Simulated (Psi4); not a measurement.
# SVWN5/def2-TZVP run of GeClF (SMILES [F][Ge][Cl])

Aim: the vertical ionisation energy of GeClF at SVWN5/def2-TZVP, from 2 runs. 

The calculation is run with Psi4 1.11.

3 further runs of the same task are left out: 3 set aside as unsound or not needed. Runs told in other sessions of the task aren't counted.

**1. The structure to begin with**

The species is GeClF (3 atoms), meant as a singlet with charge 0. As SMILES, `[F][Ge][Cl]`. The shape is that of a PBE0-D4/def2-TZVP optimisation.

Bond lengths: F1–Ge2 1.748 Å, Ge2–Cl3 2.180 Å. Angles: F1–Ge2–Cl3 98.3°.

**2. Energy and forces at SVWN5/def2-TZVP**

File run.py:

```python
import psi4

psi4.set_memory(2200000000)
psi4.set_num_threads(1)
psi4.set_output_file('clfge.out', False)

molecule = psi4.geometry("""
0 1
F
Ge 1 1.748003
Cl 2 2.179677 1 98.34974
symmetry c1
no_reorient
no_com
""")

psi4.set_options({
    'basis': 'def2-TZVP',
    'puream': True,
    'e_convergence': 1e-09,
    'd_convergence': 1e-08,
    'scf_type': 'pk',
    'dft_radial_points': 99,
    'dft_spherical_points': 590,
})

result, w = psi4.gradient("scf", dft_functional={"name": "SVWN5", "x_functionals": {"LDA_X": {}}, "c_functionals": {"LDA_C_VWN": {}}}, molecule=molecule, return_wfn=True)
print('gradient / Eh bohr^-1')
print(result.np.round(6))
print(f'energy = {w.energy():.10f} Eh')
```

Command:

```bash
$ python run.py
```

clfge.out:

```text
[...]
  Running in c1 symmetry.
[...]
  Nuclear repulsion =  246.377398601329787
[...]
  Multiplicity = 1
[...]
  Nalpha       = 29
  Nbeta        = 29
[...]
    Number of basis functions: 116
[...]
   @RKS iter   1: -2630.39275971860388   -1.78220e+00   2.69348e-02 DIIS/ADIIS
[...]
   @RKS iter  13: -2631.94195942211309   -2.95586e-11   6.73132e-09 DIIS
[...]
    Orbital Energies [Eh]
    ---------------------
    Doubly Occupied:
       1A   -396.391060     2A   -100.299314     3A    -49.149400
       4A    -43.822741     5A    -43.820658     6A    -43.819742
       7A    -24.084389     8A     -9.136854     9A     -6.991710
      10A     -6.988733    11A     -6.986585    12A     -5.998867
      13A     -4.236785    14A     -4.231629    15A     -4.228634
      16A     -1.168037    17A     -1.158056    18A     -1.158044
      19A     -1.155720    20A     -1.151927    21A     -1.044331
      22A     -0.750488    23A     -0.499624    24A     -0.390255
      25A     -0.376978    26A     -0.369945    27A     -0.308758
      28A     -0.298267    29A     -0.274306
[...]
  @RKS Final Energy: -2631.94195942211309
   => Energetics <=
    Nuclear Repulsion Energy =            246.3773986013297872
    One-Electron Energy =               -4159.9809420304472951
    Two-Electron Energy =                1394.0833412565157232
    DFT Exchange-Correlation Energy =    -112.4217572495114297
    Empirical Dispersion Energy =           0.0000000000000000
    VV10 Nonlocal Energy =                  0.0000000000000000
    Total Energy =                      -2631.9419594221130865
[...]
 Multipole Moments:
 ------------------------------------------------------------------------------------
     Multipole            Electronic (a.u.)      Nuclear  (a.u.)        Total (a.u.)
 ------------------------------------------------------------------------------------
 L = 1.  Multiply by 2.5417464519 to convert [e a0] to [Debye]
 Dipole X            :         -5.2566549            4.6496097           -0.6070452
 Dipole Y            :         -1.1585787            0.5854862           -0.5730925
 Dipole Z            :         -0.0000000            0.0000000           -0.0000000
 Magnitude           :                                                    0.8348287
[...]
  -Total Gradient:
     Atom            X                  Y                   Z
    ------   -----------------  -----------------  -----------------
       1       -0.000194979806     0.000922927552     0.000000000000
       2       -0.003026147912    -0.000336697070    -0.000000000000
       3        0.003157724293    -0.000566677992     0.000000000000
[...]
```

Standard output:

```text
gradient / Eh bohr^-1
[[-0.000195  0.000923  0.      ]
 [-0.003026 -0.000337 -0.      ]
 [ 0.003158 -0.000567  0.      ]]
energy = -2631.9419594221 Eh
```

Run time: 19 s. Hardware: 1 thread of Intel Xeon Platinum 8488C (Sapphire Rapids), shared host; peak memory 0.69 GiB.

**3. The doublet cation**

File job.dat:

```
memory 2.2 GB

molecule geom {
  1 2
  F
  Ge 1 1.748003
  Cl 2 2.179677 1 98.34974
  symmetry c1
  no_reorient
  no_com
}

set {
  basis def2-TZVP
  reference uks
  puream true
  e_convergence 1e-09
  d_convergence 1e-08
  scf_type pk
  dft_radial_points 99
  dft_spherical_points 590
  maxiter 100
}

E, wfn = gradient("scf", dft_functional={"name": "SVWN5", "x_functionals": {"LDA_X": {}}, "c_functionals": {"LDA_C_VWN": {}}}, return_wfn=True)
oeprop(wfn, "LOWDIN_CHARGES", "DIPOLE", "MAYER_INDICES")
print_variables()
```

Command:

```bash
$ psi4 job.dat job.out -n 1
```

job.out:

```text
[...]
  Running in c1 symmetry.
[...]
  Nuclear repulsion =  246.377398601329787
[...]
  Multiplicity = 2
[...]
  Nalpha       = 29
  Nbeta        = 28
[...]
    Number of basis functions: 116
[...]
   @UKS iter   1: -2629.86426876051110   -1.25371e+00   2.71139e-02 DIIS/ADIIS
[...]
   @UKS iter  16: -2631.54099950321643   -8.64020e-12   3.97945e-09 DIIS
[...]
   @S^2 Observed:                7.516070648E-01
[...]
    Orbital Energies [Eh]
    ---------------------
    Alpha Occupied:
       1A   -396.694888     2A   -100.592444     3A    -49.450547
       4A    -44.124136     5A    -44.122190     6A    -44.121257
       7A    -24.357077     8A     -9.426024     9A     -7.287698
      10A     -7.274981    11A     -7.274456    12A     -6.299929
      13A     -4.538030    14A     -4.532425    15A     -4.530166
      16A     -1.465092    17A     -1.459239    18A     -1.458377
      19A     -1.456661    20A     -1.453083    21A     -1.308609
      22A     -1.026806    23A     -0.770508    24A     -0.660925
      25A     -0.627572    26A     -0.626775    27A     -0.565437
      28A     -0.559477    29A     -0.556693
    Alpha Virtual:
[...]
  @UKS Final Energy: -2631.54099950321643
   => Energetics <=
    Nuclear Repulsion Energy =            246.3773986013297872
    One-Electron Energy =               -4143.4487866023528113
    Two-Electron Energy =                1377.6070859157166524
    DFT Exchange-Correlation Energy =    -112.0766974179099549
    Empirical Dispersion Energy =           0.0000000000000000
    VV10 Nonlocal Energy =                  0.0000000000000000
    Total Energy =                      -2631.5409995032164261
  UHF NO Occupations:
  HONO-2 :   27  A 1.9999108
  HONO-1 :   28  A 1.9994733
[...]
  -Total Gradient:
     Atom            X                  Y                   Z
    ------   -----------------  -----------------  -----------------
       1        0.010880380155     0.029367539800     0.000000000000
       2       -0.032174542011    -0.035105019888    -0.000000000000
       3        0.021231165246     0.005757842869     0.000000000000
[...]
 Multipole Moments:
 ------------------------------------------------------------------------------------
     Multipole            Electronic (a.u.)      Nuclear  (a.u.)        Total (a.u.)
 ------------------------------------------------------------------------------------
 L = 1.  Multiply by 2.5417464519 to convert [e a0] to [Debye]
 Dipole X            :         -5.0653365            4.6496097           -0.4157269
 Dipole Y            :         -1.4541060            0.5854862           -0.8686198
 Dipole Z            :         -0.0000000            0.0000000           -0.0000000
 Magnitude           :                                                    0.9629794
[...]
```

Run time: 24 s. Hardware: 1 thread of Intel Xeon Platinum 8488C (Sapphire Rapids), shared host; peak memory 0.69 GiB.

**4. Summary of results**

Level: SVWN5/def2-TZVP.

| quantity | value |
| --- | --- |
| singlet GeClF: total energy | -2631.94196 Eh |
| singlet GeClF: dipole moment | 2.12 D |
| singlet GeClF: HOMO energy | -7.46 eV |
| singlet GeClF: LUMO energy | -3.84 eV |
| singlet GeClF: HOMO–LUMO gap | 3.62 eV |
| singlet GeClF: largest force on an atom | 0.165 eV/Å |
| doublet cation: total energy | -2631.54100 Eh |
| doublet cation: HOMO energy (highest over α and β) | -14.95 eV |
| doublet cation: LUMO energy (lowest over α and β) | -14.38 eV |
| doublet cation: ⟨S²⟩ | 0.752 |
| doublet cation: largest force on an atom | 2.449 eV/Å |
| vertical ionisation energy (to the doublet cation) | 10.911 eV |

**Reading.** Removing an electron at fixed nuclei costs 10.91 eV (1053 kJ/mol). The negative HOMO energy of the first species, 7.46 eV, lies 3.45 eV below that difference. 
